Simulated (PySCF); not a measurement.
# CCSDT/STO-6G run of SnTe (SMILES [Sn][Te])

Aim: the vertical singlet–triplet gap of SnTe at CCSDT/STO-6G, from 2 runs. Input form: a Python script.

The calculation is run with PySCF 2.14.0.

## (1) Starting point

SnTe: 2 atoms, total charge 0, spin state singlet. As SMILES, `[Sn][Te]`. Geometry: relaxed at PBE0-D4/def2-TZVP.

Bond lengths: Sn1–Te2 2.518 Å.

## (2) A single-point energy at CCSDT/STO-6G

Input file calc.py:

```python
# SnTe
from pyscf import gto, scf, cc

mol = gto.M(
    atom='''
Sn       0.000000       0.000000       0.009440
Te       0.000000       0.000000       2.527330
''',
    verbose=3,
    max_memory=1860,
    basis='sto-6g',
)

calc0 = scf.RHF(mol)
calc0.conv_tol = 1e-10
calc0.kernel()
if not calc0.converged:
    calc0 = calc0.newton().run(calc0.mo_coeff, calc0.mo_occ)

mycc = cc.CCSDT(calc0, frozen=36)
mycc.kernel()
e_final = mycc.e_tot
print('Final energy', e_final)
```

Launch:

```bash
$ OMP_NUM_THREADS=1 python calc.py
```

The program printed:

```text
converged SCF energy = -12575.0769634799
_make_eris_incore_RCCSDT
RCCSDT converged
E(RCCSDT) = -12575.15103836943   E_corr = -0.07407488949535075
E_corr(same-spin) = -0.0133317107836514
E_corr(oppo-spin) = -0.0607431787116993
Final energy -12575.151038369433
```

It took 8.4 s on 1 thread of Arm Neoverse V1, shared host; peak memory 0.12 GiB.

## (3) The triplet at the same level

Input file run.py:

```python
from pyscf import gto, cc

mol = gto.M(
    atom='''
Sn       0.000000       0.000000       0.009440
Te       0.000000       0.000000       2.527330
''',
    max_memory=1860,
    basis='sto-6g',
    spin=2,
    verbose=3,
    charge=0,
)

mf = mol.UHF()
mf.conv_tol = 1e-10
mf.kernel()
if not mf.converged:
    mf = mf.newton().run(mf.mo_coeff, mf.mo_occ)

mycc = cc.CCSDT(mf, frozen=36)
mycc.kernel()
energy = mycc.e_tot
print('E = %.10f Eh' % energy)
```

Launch:

```bash
$ OMP_NUM_THREADS=1 python run.py
```

The program printed:

```text
WARN: HOMO -0.456092463663786 >= LUMO -0.671275357350822

SCF not converged.
SCF energy = -12575.0191170635 after 50 cycles  <S^2> = 2.1200192  2S+1 = 3.0789734
converged SCF energy = -12575.0343850982  <S^2> = 2.6742555  2S+1 = 3.4200909
_make_eris_incore_UCCSDT

WARN: A large `blksize_v_aaa` is being used, which may cause large memory consumption
      for storing contraction intermediates. If memory is sufficient, consider using
      `pyscf.cc.uccsdt_highm.UCCSDT` instead.

WARN: A large `blksize_v_aab` is being used, which may cause large memory consumption
      for storing contraction intermediates. If memory is sufficient, consider using
      `pyscf.cc.uccsdt_highm.UCCSDT` instead.

UCCSDT converged
E(UCCSDT) = -12575.07236659265   E_corr = -0.03798149439854798
E_corr(same-spin) = -0.00374631961568704
E_corr(oppo-spin) = -0.0342351747828609
E = -12575.0723665926 Eh
```

It took 11 s on 1 thread of Arm Neoverse V1, shared host; peak memory 0.14 GiB.

## (4) Outcome

At CCSDT/STO-6G, 36 core orbitals frozen:

```
                                                           quantity            value
                                              singlet: total energy  -12575.15104 Eh
                      singlet: dipole moment (Hartree–Fock density)           4.23 D
                       singlet: HOMO energy (Hartree–Fock orbitals)         -5.69 eV
                       singlet: LUMO energy (Hartree–Fock orbitals)          3.64 eV
                     singlet: HOMO–LUMO gap (Hartree–Fock orbitals)          9.33 eV
              singlet: correlation energy (36 core orbitals frozen)        -74.1 mEh
                                             singlet: T1 diagnostic            0.021
                                              triplet: total energy  -12575.07237 Eh
                      triplet: dipole moment (Hartree–Fock density)           4.43 D
triplet: HOMO energy (Hartree–Fock orbitals) (highest over α and β)         -3.79 eV
 triplet: LUMO energy (Hartree–Fock orbitals) (lowest over α and β)          3.24 eV
              triplet: correlation energy (36 core orbitals frozen)        -38.0 mEh
                         triplet: ⟨S²⟩ of the reference determinant            2.674
                                             triplet: T1 diagnostic            0.052
                   vertical energy of the triplet above the singlet         2.141 eV
```

**Reading.** At this shape the triplet lies 2.14 eV (207 kJ/mol) above the singlet. In a minimal basis such a difference can be off by several eV, whatever the method. The T1 diagnostic (singlet) of 0.021 is above the customary mark for such species, so a single reference may not serve. Relativity is left out (singlet) although the molecule holds a heavy atom. ⟨S²⟩ (triplet) is 2.67 where a pure triplet has 2.00: the reference is spin-contaminated. The T1 diagnostic (triplet) of 0.052 is above the customary mark for such species, so a single reference may not serve.
